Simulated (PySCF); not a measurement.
# NiN2H6 (+2): ligand-field states

Aim: compute the ligand-field states of NiN2H6 (+2).

Computed with PySCF 2.14.0 and routines of our own; the level stands in each step. Atoms count from 0.

### 1 The system as given

9 atoms, charge 2, states of the metal's open shell are computed; geometry from: model geometry, bond lengths from ionic radii.

### 2 Ligand-field states: state-averaged CASSCF

The job: settings as JSON, then the geometry in Å.

```
{"job": {"kind": "lf", "basis": {"metal": "x2c-TZVPall", "ligand": "x2c-SVPall"}, "nevpt": true}, "charge": 2, "metal": "Ni", "open_shell": "d8"}
Ni     0.000000     0.000000     0.000000
N      0.000000     0.000000     1.880000
H      0.942357     0.000000     2.270337
H     -0.471179     0.816105     2.270337
H     -0.471179    -0.816105     2.270337
N      0.000000     0.000000    -1.880000
H     -0.942357     0.000000    -2.270337
H      0.471179     0.816105    -2.270337
H      0.471179    -0.816105    -2.270337
```

With the program's defaults for keys left out, this is: state-averaged CASSCF of the metal d shell, SC-NEVPT2 on the averaged canonical orbitals, state-interaction spin-orbit coupling.

Command:

```console
> OMP_NUM_THREADS=1 python lf_run.py task.json out
```

This one command runs all jobs of the session in turn.

Standard output:

```text
basis functions 106, electrons 46, active (8e, 5o)
stage 1: DIIS on the effective Fock matrix, level shift 0.30
cycle   1  E = -1630.3819521410  dE = -1.630e+03  max|g| = 7.191e-01
cycle   2  E = -1630.7290378417  dE = -3.471e-01  max|g| = 5.717e-01
cycle   3  E = -1630.6344077162  dE =  9.463e-02  max|g| = 5.267e-01
cycle   4  E = -1630.8003777638  dE = -1.660e-01  max|g| = 1.626e-01
cycle   5  E = -1630.6580947895  dE =  1.423e-01  max|g| = 1.961e-01
cycle   6  E = -1630.7962609887  dE = -1.382e-01  max|g| = 1.588e-01
cycle   7  E = -1630.8442110168  dE = -4.795e-02  max|g| = 5.677e-02
cycle   8  E = -1630.8461499354  dE = -1.939e-03  max|g| = 3.295e-02
cycle   9  E = -1630.8462194573  dE = -6.952e-05  max|g| = 2.145e-02
cycle  10  E = -1630.8438068135  dE =  2.413e-03  max|g| = 4.818e-02
cycle  11  E = -1630.8344574596  dE =  9.349e-03  max|g| = 9.424e-02
cycle  12  E = -1630.8116560432  dE =  2.280e-02  max|g| = 1.486e-01
cycle  13  E = -1630.7559533622  dE =  5.570e-02  max|g| = 1.985e-01
cycle  14  E = -1630.7275863777  dE =  2.837e-02  max|g| = 1.995e-01
cycle  15  E = -1630.6878046717  dE =  3.978e-02  max|g| = 1.803e-01
stage 2: quasi-Newton rotations from the point of smallest gradient
cycle  17  E = -1630.8467262145  dE = -5.068e-04  max|g| = 3.287e-02
cycle  18  E = -1630.8470823761  dE = -3.562e-04  max|g| = 3.985e-03
cycle  19  E = -1630.8470890078  dE = -6.632e-06  max|g| = 6.898e-04
cycle  20  E = -1630.8470895539  dE = -5.461e-07  max|g| = 2.352e-04
cycle  21  E = -1630.8470896057  dE = -5.180e-08  max|g| = 3.782e-05
cycle  22  E = -1630.8470896086  dE = -2.977e-09  max|g| = 1.319e-05
cycle  23  E = -1630.8470896088  dE = -1.232e-10  max|g| = 2.157e-06
converged average energy = -1630.8470896088

 mult deg   label        CASSCF/cm-1   NEVPT2/cm-1
   3   2   3Eg                 0.0           0.0
   3   2   3Eg              1329.4        1721.8
   3   1   3A2g             3275.3        4737.9
   3   1   3A1g             4522.8        6373.8
   3   1   3A2g             4543.1        6401.3
   1   1   1A1g            13872.6        9942.2
   1   2   1Eg             16267.5       14482.8
   1   2   1Eg             17849.9       16160.0
   3   2   3Eg             19768.2       17889.1
   1   2   1Eg             24206.4       23028.4
   1   1   1A1g            24846.6       24014.3
   3   1   3A2g            25168.1       24183.3
   1   2   1Eg             26117.7       25025.4
   1   2   1G              29539.3       29213.8
   1   2   1Eg             31492.6       31444.0
   1   1   1A1g            63532.4       56472.8

spin-orbit levels / cm-1
      0.00  x1  3Eg 0.99
      0.60  x1  3Eg 0.99
    357.22  x2  3Eg 0.85 3Eg 0.14
    952.61  x2  3Eg 0.78 3Eg 0.21
   2284.87  x1  3Eg 0.89 3A2g 0.10
   2362.93  x2  3Eg 0.86 3Eg 0.14
   2581.15  x2  3Eg 0.73 3Eg 0.22 3A2g 0.05
   2748.32  x1  3Eg 1.00
   5575.44  x2  3A2g 0.91 3Eg 0.05
   5731.82  x1  3A2g 0.89 3Eg 0.09
   6124.21  x2  3A1g 0.48 3A2g 0.48 3A2g 0.03
   7114.83  x1  3A1g 0.99
   7144.98  x1  3A2g 0.99
   8000.77  x2  3A2g 0.50 3A1g 0.48
  10739.14  x1  1A1g 0.98
  15080.87  x2  1Eg 0.92 3Eg 0.07
  16658.72  x2  1Eg 0.88 3Eg 0.11
  18494.67  x2  3Eg 0.93 1Eg 0.07
  18766.36  x2  3Eg 0.88 1Eg 0.11
  18861.28  x1  3Eg 0.99
  18917.03  x1  3Eg 1.00
  23711.33  x2  1Eg 0.93 3A2g 0.06
  24349.64  x1  1A1g 0.57 3A2g 0.42
  25019.26  x2  3A2g 0.93 1Eg 0.06
  25314.49  x1  3A2g 0.57 1A1g 0.43
  25748.80  x2  1Eg 1.00
  29930.58  x1  1G 1.00
  29930.69  x1  1G 1.00
  32162.89  x2  1Eg 1.00
  57245.43  x1  1A1g 1.00
```

Run time: 3.4 s. Hardware: 1 thread of Intel Xeon Platinum 8559C, shared host; peak memory 0.26 GiB.

Key values:

```csv
quantity,value
spin-orbit constant ζ,642 cm⁻¹
```

Powder susceptibility:

```csv
T (K),χT (cm³ K/mol),μ(eff)
2,1.970,3.97
5,2.007,4.01
10,2.030,4.03
20,2.070,4.07
30,2.108,4.11
50,2.186,4.18
75,2.281,4.27
100,2.368,4.35
150,2.506,4.48
200,2.596,4.56
250,2.655,4.61
300,2.696,4.64
```

### 3 Ligand-field states: state-averaged CASSCF (bond angle at 170°)

The job: settings as JSON, then the geometry in Å.

```
{"job": {"kind": "lf", "basis": {"metal": "x2c-TZVPall", "ligand": "x2c-SVPall"}, "nevpt": true, "reuse": true}, "charge": 2, "metal": "Ni", "open_shell": "d8"}
Ni     0.000000     0.000000     0.000000
N      0.163853     0.000000     1.872846
H     -0.740898     0.000000     2.343830
H      0.667259    -0.816105     2.220632
H      0.667259     0.816105     2.220632
N      0.163853     0.000000    -1.872846
H     -0.740898     0.000000    -2.343830
H      0.667259     0.816105    -2.220632
H      0.667259    -0.816105    -2.220632
```

Level: state-averaged CASSCF of the metal d shell, SC-NEVPT2 on the averaged canonical orbitals, state-interaction spin-orbit coupling.

Standard output:

```text
basis functions 106, electrons 46, active (8e, 5o)
start from the orbitals of the previous structure
stage 1: DIIS on the effective Fock matrix, level shift 0.30
cycle   1  E = -1619.4921113688  dE = -1.619e+03  max|g| = 3.549e+00
cycle   2  E = -1629.3980499388  dE = -9.906e+00  max|g| = 1.524e+00
cycle   3  E = -1630.2647276844  dE = -8.667e-01  max|g| = 4.442e-01
cycle   4  E = -1630.6726600538  dE = -4.079e-01  max|g| = 4.975e-01
cycle   5  E = -1630.7937198823  dE = -1.211e-01  max|g| = 2.813e-01
cycle   6  E = -1630.8013602036  dE = -7.640e-03  max|g| = 1.007e-01
cycle   7  E = -1630.7861031708  dE =  1.526e-02  max|g| = 1.446e-01
cycle   8  E = -1630.7403845617  dE =  4.572e-02  max|g| = 1.910e-01
cycle   9  E = -1630.7156579031  dE =  2.473e-02  max|g| = 2.070e-01
cycle  10  E = -1630.7053528493  dE =  1.031e-02  max|g| = 2.120e-01
cycle  11  E = -1630.7080248115  dE = -2.672e-03  max|g| = 2.010e-01
cycle  12  E = -1630.7276771386  dE = -1.965e-02  max|g| = 1.837e-01
cycle  13  E = -1630.7781964099  dE = -5.052e-02  max|g| = 1.386e-01
cycle  14  E = -1630.8164843407  dE = -3.829e-02  max|g| = 8.948e-02
cycle  15  E = -1630.8322116800  dE = -1.573e-02  max|g| = 6.372e-02
stage 2: quasi-Newton rotations from the point of smallest gradient
cycle  17  E = -1630.8451841850  dE = -1.297e-02  max|g| = 4.611e-02
cycle  18  E = -1630.8456934721  dE = -5.093e-04  max|g| = 4.934e-02
cycle  19  E = -1630.8465464905  dE = -8.530e-04  max|g| = 2.503e-03
cycle  20  E = -1630.8465546188  dE = -8.128e-06  max|g| = 1.078e-03
cycle  21  E = -1630.8465559986  dE = -1.380e-06  max|g| = 3.337e-04
cycle  22  E = -1630.8465561156  dE = -1.170e-07  max|g| = 7.121e-05
cycle  23  E = -1630.8465561268  dE = -1.121e-08  max|g| = 2.256e-05
cycle  24  E = -1630.8465561278  dE = -9.884e-10  max|g| = 7.824e-06
converged average energy = -1630.8465561278

 mult deg   label        CASSCF/cm-1   NEVPT2/cm-1
   3   1   3B2                 0.0           0.0
   3   1   3A1                29.5          38.1
   3   1   3B1              1135.0        1414.0
   3   1   3A2              1301.7        1694.9
   3   1   3B2              3080.1        4431.5
   3   1   3B1              4365.0        6132.8
   3   1   3A2              4366.0        6134.0
   1   1   1A1             13959.5       10099.2
   1   1   1B2             16213.9       14414.5
   1   1   1A1             16234.9       14443.0
   1   1   1B1             17662.1       15854.3
   1   1   1A2             17847.2       16181.4
   3   1   3B1             19614.9       17652.9
   3   1   3A2             19677.9       17725.5
   1   1   1B1             24043.5       22774.0
   1   1   1A2             24103.0       22830.2
   1   1   1A1             24664.9       23716.0
   3   1   3B2             25061.0       24031.2
   1   1   1B2             25923.0       24711.9
   1   1   1A1             25947.6       24758.9
   1   1   1B1             29358.1       28946.0
   1   1   1A2             29359.0       28947.6
   1   1   1B2             31413.0       31328.0
   1   1   1A1             31413.1       31328.1
   1   1   1A1             63386.4       56242.3

spin-orbit levels / cm-1
      0.00  x1  3B2 0.52 3A1 0.48
      0.20  x1  3B2 0.51 3A1 0.48
    313.12  x1  3B2 0.83 3B1 0.09 3A2 0.07
    345.66  x1  3A1 0.83 3B1 0.10 3A2 0.07
    871.14  x1  3A1 0.36 3B2 0.34 3B1 0.29
    947.17  x1  3A1 0.40 3B2 0.36 3A2 0.23
   2011.72  x1  3B1 0.81 3B2 0.07 3B2 0.06
   2169.52  x1  3B1 0.67 3A2 0.16 3A1 0.16
   2281.07  x1  3A2 0.81 3B2 0.11 3B1 0.04
   2343.03  x1  3B1 0.65 3A1 0.16 3B2 0.15
   2527.55  x1  3A2 0.70 3B2 0.12 3A1 0.12
   2607.38  x1  3A2 0.76 3B1 0.23
   5277.40  x1  3B2 0.94 3B1 0.06
   5295.61  x1  3B2 0.93 3A2 0.07
   5434.57  x1  3B2 0.88 3A2 0.06 3B1 0.05
   5828.02  x1  3B1 0.50 3A2 0.50
   5828.09  x1  3B1 0.50 3A2 0.50
   6859.80  x1  3B1 0.99
   6861.14  x1  3A2 0.99
   7737.48  x1  3A2 0.49 3B1 0.49
   7737.87  x1  3A2 0.49 3B1 0.49
  10871.33  x1  1A1 0.98
  14985.77  x1  1B2 0.91 3B1 0.04 3A2 0.03
  15010.83  x1  1A1 0.91 3B1 0.04 3A2 0.04
  16354.92  x1  1B1 0.89 3A2 0.10
  16625.53  x1  1A2 0.85 3B1 0.14
  18286.15  x1  3B1 0.54 3A2 0.39 1B2 0.07
  18288.35  x1  3B1 0.55 3A2 0.37 1A1 0.07
  18553.86  x1  3B1 0.85 1A2 0.14
  18570.96  x1  3A2 0.89 1B1 0.10
```

Wall time 2.4 s (1 thread of Intel Xeon Platinum 8559C, shared host); peak memory 0.25 GiB.

Warnings kept with the result: spin Hamiltonian not valid, low-lying orbital states.

In short:

```csv
quantity,value
spin-orbit constant ζ,642 cm⁻¹
```

Powder susceptibility:

```csv
T (K),χT (cm³ K/mol),μ(eff)
2,2.000,4.00
20,2.080,4.08
100,2.408,4.39
300,2.738,4.68
```

### 4 Ligand-field states: state-averaged CASSCF (bond angle at 160°)

The job: settings as JSON, then the geometry in Å.

```
{"job": {"kind": "lf", "basis": {"metal": "x2c-TZVPall", "ligand": "x2c-SVPall"}, "nevpt": true, "reuse": true}, "charge": 2, "metal": "Ni", "open_shell": "d8"}
Ni     0.000000     0.000000     0.000000
N      0.326459     0.000000     1.851439
H     -0.533801     0.000000     2.399484
H      0.858260    -0.816105     2.154026
H      0.858260     0.816105     2.154026
N      0.326459     0.000000    -1.851439
H     -0.533801     0.000000    -2.399484
H      0.858260     0.816105    -2.154026
H      0.858260    -0.816105    -2.154026
```

With the program's defaults for keys left out, this is: state-averaged CASSCF of the metal d shell, SC-NEVPT2 on the averaged canonical orbitals, state-interaction spin-orbit coupling.

Standard output:

```text
basis functions 106, electrons 46, active (8e, 5o)
start from the orbitals of the previous structure
stage 1: DIIS on the effective Fock matrix, level shift 0.30
cycle   1  E = -1629.7977384105  dE = -1.630e+03  max|g| = 1.915e+00
cycle   2  E = -1630.7649066556  dE = -9.672e-01  max|g| = 3.094e-01
cycle   3  E = -1630.8291688717  dE = -6.426e-02  max|g| = 1.333e-01
cycle   4  E = -1630.8048109846  dE =  2.436e-02  max|g| = 1.317e-01
cycle   5  E = -1630.7940395073  dE =  1.077e-02  max|g| = 1.330e-01
cycle   6  E = -1630.8112357496  dE = -1.720e-02  max|g| = 1.238e-01
cycle   7  E = -1630.8277265914  dE = -1.649e-02  max|g| = 9.332e-02
cycle   8  E = -1630.8408114974  dE = -1.308e-02  max|g| = 4.340e-02
cycle   9  E = -1630.8436754517  dE = -2.864e-03  max|g| = 1.817e-02
cycle  10  E = -1630.8427992681  dE =  8.762e-04  max|g| = 3.032e-02
cycle  11  E = -1630.8436114097  dE = -8.121e-04  max|g| = 1.956e-02
cycle  12  E = -1630.8442884160  dE = -6.770e-04  max|g| = 1.565e-02
cycle  13  E = -1630.8444504920  dE = -1.621e-04  max|g| = 1.395e-02
cycle  14  E = -1630.8443801498  dE =  7.034e-05  max|g| = 1.582e-02
cycle  15  E = -1630.8444118954  dE = -3.175e-05  max|g| = 1.355e-02
cycle  16  E = -1630.8443528149  dE =  5.908e-05  max|g| = 1.605e-02
cycle  17  E = -1630.8441248536  dE =  2.280e-04  max|g| = 2.196e-02
cycle  18  E = -1630.8431993918  dE =  9.255e-04  max|g| = 3.347e-02
cycle  19  E = -1630.8410529064  dE =  2.146e-03  max|g| = 5.080e-02
cycle  20  E = -1630.8353383729  dE =  5.715e-03  max|g| = 7.898e-02
stage 2: quasi-Newton rotations from the point of smallest gradient
cycle  22  E = -1630.8449570947  dE = -5.452e-04  max|g| = 5.918e-03
cycle  23  E = -1630.8449692533  dE = -1.216e-05  max|g| = 5.436e-03
cycle  24  E = -1630.8449788621  dE = -9.609e-06  max|g| = 2.414e-04
cycle  25  E = -1630.8449789388  dE = -7.668e-08  max|g| = 8.654e-05
cycle  26  E = -1630.8449789470  dE = -8.223e-09  max|g| = 2.284e-05
cycle  27  E = -1630.8449789476  dE = -6.323e-10  max|g| = 5.210e-06
converged average energy = -1630.8449789476

 mult deg   label        CASSCF/cm-1   NEVPT2/cm-1
   3   1   3B2                 0.0           0.0
   3   1   3A1                56.1          72.4
   3   1   3B1               582.4         544.2
   3   1   3A2              1141.1        1503.6
   3   1   3B2              2435.4        3441.6
   3   1   3B1              3901.3        5426.0
   3   1   3A2              3915.5        5447.1
   1   1   1A1             14191.8       10524.1
   1   1   1B2             16038.8       14181.4
   1   1   1A1             16052.6       14190.8
   1   1   1B1             17126.2       14992.6
   1   1   1A2             17751.4       16121.5
   3   1   3B1             19151.1       16952.3
   3   1   3A2             19416.3       17265.4
   1   1   1B1             23529.9       21968.1
   1   1   1A2             23795.4       22236.1
   1   1   1A1             23991.3       22558.9
   3   1   3B2             24729.5       23567.9
   1   1   1B2             25376.6       23843.4
   1   1   1A1             25601.8       24297.2
   1   1   1B1             28836.3       28189.4
   1   1   1A2             28842.9       28200.8
   1   1   1B2             31161.4       30969.6
   1   1   1A1             31161.5       30969.8
   1   1   1A1             62962.8       55587.7

spin-orbit levels / cm-1
      0.00  x1  3B2 0.54 3A1 0.45
      1.52  x1  3B2 0.51 3A1 0.48
    154.36  x1  3B2 0.67 3B1 0.24 3A2 0.08
    200.02  x1  3A1 0.66 3B1 0.26 3A2 0.08
    471.26  x1  3B1 0.58 3B2 0.20 3A1 0.19
    897.91  x1  3A1 0.40 3B2 0.30 3A2 0.28
   1249.50  x1  3B1 0.68 3B2 0.19 3B2 0.07
   1523.07  x1  3B1 0.70 3A1 0.29
   1866.91  x1  3B1 0.35 3A1 0.33 3B2 0.28
   2044.79  x1  3A2 0.77 3B2 0.13 3B2 0.08
   2307.06  x1  3A2 0.60 3B2 0.15 3A1 0.14
   2336.27  x1  3A2 0.92 3B1 0.04 3A1 0.04
   4284.11  x1  3B2 0.93 3B1 0.06
   4368.05  x1  3B2 0.87 3A2 0.12
   4511.63  x1  3B2 0.84 3A2 0.10 3B1 0.05
   5132.90  x1  3B1 0.51 3A2 0.49
   5134.08  x1  3B1 0.50 3A2 0.49
   6151.13  x1  3B1 0.99
   6174.53  x1  3A2 0.99
   7033.22  x1  3A2 0.50 3B1 0.49
   7033.71  x1  3A2 0.50 3B1 0.49
  11264.26  x1  1A1 0.98
  14708.77  x1  1B2 0.90 3B1 0.05 3A2 0.04
  14717.24  x1  1A1 0.90 3B1 0.05 3A2 0.04
  15524.84  x1  1B1 0.92 3A2 0.07
  16412.25  x1  1A2 0.73 3B1 0.26
  17676.45  x1  3B1 0.77 3A2 0.15 1A1 0.08
  17681.18  x1  3B1 0.75 3A2 0.17 1B2 0.08
  17991.89  x1  3B1 0.74 1A2 0.26
  18065.29  x1  3A2 0.92 1B1 0.07
```

It took 2.5 s on 1 thread of Intel Xeon Platinum 8559C, shared host; peak memory 0.25 GiB.

Warnings kept with the result: spin Hamiltonian not valid, low-lying orbital states.

Key values:

```csv
quantity,value
spin-orbit constant ζ,642 cm⁻¹
```

Powder susceptibility:

```csv
T (K),χT (cm³ K/mol),μ(eff)
2,1.826,3.82
20,2.156,4.15
100,2.648,4.60
300,2.909,4.82
```

### 5 Ligand-field states: state-averaged CASSCF (bond angle at 150°)

The job: settings as JSON, then the geometry in Å.

```
{"job": {"kind": "lf", "basis": {"metal": "x2c-TZVPall", "ligand": "x2c-SVPall"}, "nevpt": true, "reuse": true}, "charge": 2, "metal": "Ni", "open_shell": "d8"}
Ni     0.000000     0.000000     0.000000
N      0.486580     0.000000     1.815941
H     -0.322641     0.000000     2.436877
H      1.042730    -0.816105     2.071027
H      1.042730     0.816105     2.071027
N      0.486580     0.000000    -1.815941
H     -0.322641     0.000000    -2.436877
H      1.042730     0.816105    -2.071027
H      1.042730    -0.816105    -2.071027
```

With the program's defaults for keys left out, this is: state-averaged CASSCF of the metal d shell, SC-NEVPT2 on the averaged canonical orbitals, state-interaction spin-orbit coupling.

Standard output:

```text
basis functions 106, electrons 46, active (8e, 5o)
start from the orbitals of the previous structure
stage 1: DIIS on the effective Fock matrix, level shift 0.30
cycle   1  E = -1629.8638093627  dE = -1.630e+03  max|g| = 1.555e+00
cycle   2  E = -1630.7657538802  dE = -9.019e-01  max|g| = 2.821e-01
cycle   3  E = -1630.8286204725  dE = -6.287e-02  max|g| = 1.215e-01
cycle   4  E = -1630.8016488421  dE =  2.697e-02  max|g| = 1.351e-01
cycle   5  E = -1630.7875601431  dE =  1.409e-02  max|g| = 1.316e-01
cycle   6  E = -1630.8020775897  dE = -1.452e-02  max|g| = 1.326e-01
cycle   7  E = -1630.8195517594  dE = -1.747e-02  max|g| = 9.851e-02
cycle   8  E = -1630.8385284545  dE = -1.898e-02  max|g| = 4.661e-02
cycle   9  E = -1630.8372406583  dE =  1.288e-03  max|g| = 5.792e-02
cycle  10  E = -1630.8398899128  dE = -2.649e-03  max|g| = 4.049e-02
cycle  11  E = -1630.8414729589  dE = -1.583e-03  max|g| = 2.196e-02
cycle  12  E = -1630.8405395131  dE =  9.334e-04  max|g| = 3.361e-02
cycle  13  E = -1630.8398797017  dE =  6.598e-04  max|g| = 3.975e-02
cycle  14  E = -1630.8380093646  dE =  1.870e-03  max|g| = 5.289e-02
cycle  15  E = -1630.8327930844  dE =  5.216e-03  max|g| = 7.786e-02
stage 2: quasi-Newton rotations from the point of smallest gradient
cycle  17  E = -1630.8423617798  dE = -8.888e-04  max|g| = 5.849e-03
cycle  18  E = -1630.8423759933  dE = -1.421e-05  max|g| = 2.943e-03
cycle  19  E = -1630.8423789154  dE = -2.922e-06  max|g| = 1.034e-03
cycle  20  E = -1630.8423794376  dE = -5.222e-07  max|g| = 5.476e-05
cycle  21  E = -1630.8423794421  dE = -4.491e-09  max|g| = 1.690e-05
cycle  22  E = -1630.8423794429  dE = -7.281e-10  max|g| = 6.366e-06
converged average energy = -1630.8423794429

 mult deg   label        CASSCF/cm-1   NEVPT2/cm-1
   3   1   3B1                 0.0           0.0
   3   1   3B2               319.0         842.8
   3   1   3A1               393.6         938.5
   3   1   3A2              1061.2        1813.6
   3   1   3B2              1736.9        2741.4
   3   1   3B1              3519.2        5197.1
   3   1   3A2              3613.8        5360.3
   1   1   1A1             14858.1       11999.3
   1   1   1A1             15913.8       14330.5
   1   1   1B1             16600.4       14506.7
   1   1   1B2             16017.4       14546.6
   1   1   1A2             17786.4       16654.1
   3   1   3B1             18746.7       16732.3
   3   1   3A2             19358.2       17460.4
   1   1   1B1             22993.5       21472.4
   1   1   1A1             23163.1       21528.0
   1   1   1A2             23680.9       22231.6
   1   1   1B2             24911.9       23468.5
   3   1   3B2             24513.9       23671.2
   1   1   1A1             25605.2       24732.4
   1   1   1B1             28397.5       27971.4
   1   1   1A2             28414.9       28000.1
   1   1   1B2             31060.9       31219.0
   1   1   1A1             31060.9       31219.0
   1   1   1A1             62656.7       55492.5

spin-orbit levels / cm-1
      0.00  x1  3B1 0.84 3A1 0.08 3B2 0.05
      5.12  x1  3B1 0.78 3B2 0.16 3A2 0.03
     67.12  x1  3B1 0.75 3A1 0.20 3A2 0.05
    610.42  x1  3B2 0.57 3A1 0.40
    626.01  x1  3B2 0.57 3A1 0.42
   1127.04  x1  3B2 0.55 3A2 0.21 3B1 0.14
   1309.12  x1  3A2 0.44 3A1 0.34 3B2 0.13
   1527.34  x1  3A1 0.71 3B1 0.24 3A2 0.04
   2080.24  x1  3A2 0.52 3B2 0.27 3B2 0.16
   2191.92  x1  3A1 0.49 3B2 0.39 3B1 0.09
   2399.68  x1  3A2 0.91 3A1 0.08
   2414.11  x1  3B2 0.27 3A2 0.25 3B2 0.24
   3367.77  x1  3B2 0.92 3B1 0.07
   3637.26  x1  3B2 0.67 3A2 0.28
   3748.68  x1  3B2 0.71 3A2 0.22 3B1 0.05
   4797.95  x1  3B1 0.54 3A2 0.45
   4808.37  x1  3B1 0.53 3A2 0.45
   5716.59  x1  3B1 0.98
   5891.83  x1  3A2 0.98
   6639.90  x1  3A2 0.53 3B1 0.45
   6645.55  x1  3A2 0.53 3B1 0.45
  12484.87  x1  1A1 0.98
  14618.28  x1  1A1 0.89 3B1 0.06 3A2 0.04
  14800.06  x1  1B2 0.87 3B1 0.08 3A2 0.04
  14866.30  x1  1B1 0.95 3A2 0.04
  16413.87  x1  1A2 0.50 3B1 0.49
  17301.52  x1  3B1 0.87 1A1 0.08 3A2 0.04
  17335.99  x1  3B1 0.86 1B2 0.10 3A2 0.04
  17865.95  x1  3B1 0.51 1A2 0.49
  17995.27  x1  3A2 0.94 1B1 0.04
```

It took 2.4 s on 1 thread of Intel Xeon Platinum 8559C, shared host; peak memory 0.25 GiB.

Key values:

```csv
quantity,value
spin-orbit constant ζ,642 cm⁻¹
```

Powder susceptibility:

```csv
T (K),χT (cm³ K/mol),μ(eff)
2,0.730,2.42
20,1.720,3.71
100,2.240,4.23
300,2.555,4.52
```

(Continued in part 2 of 2.)
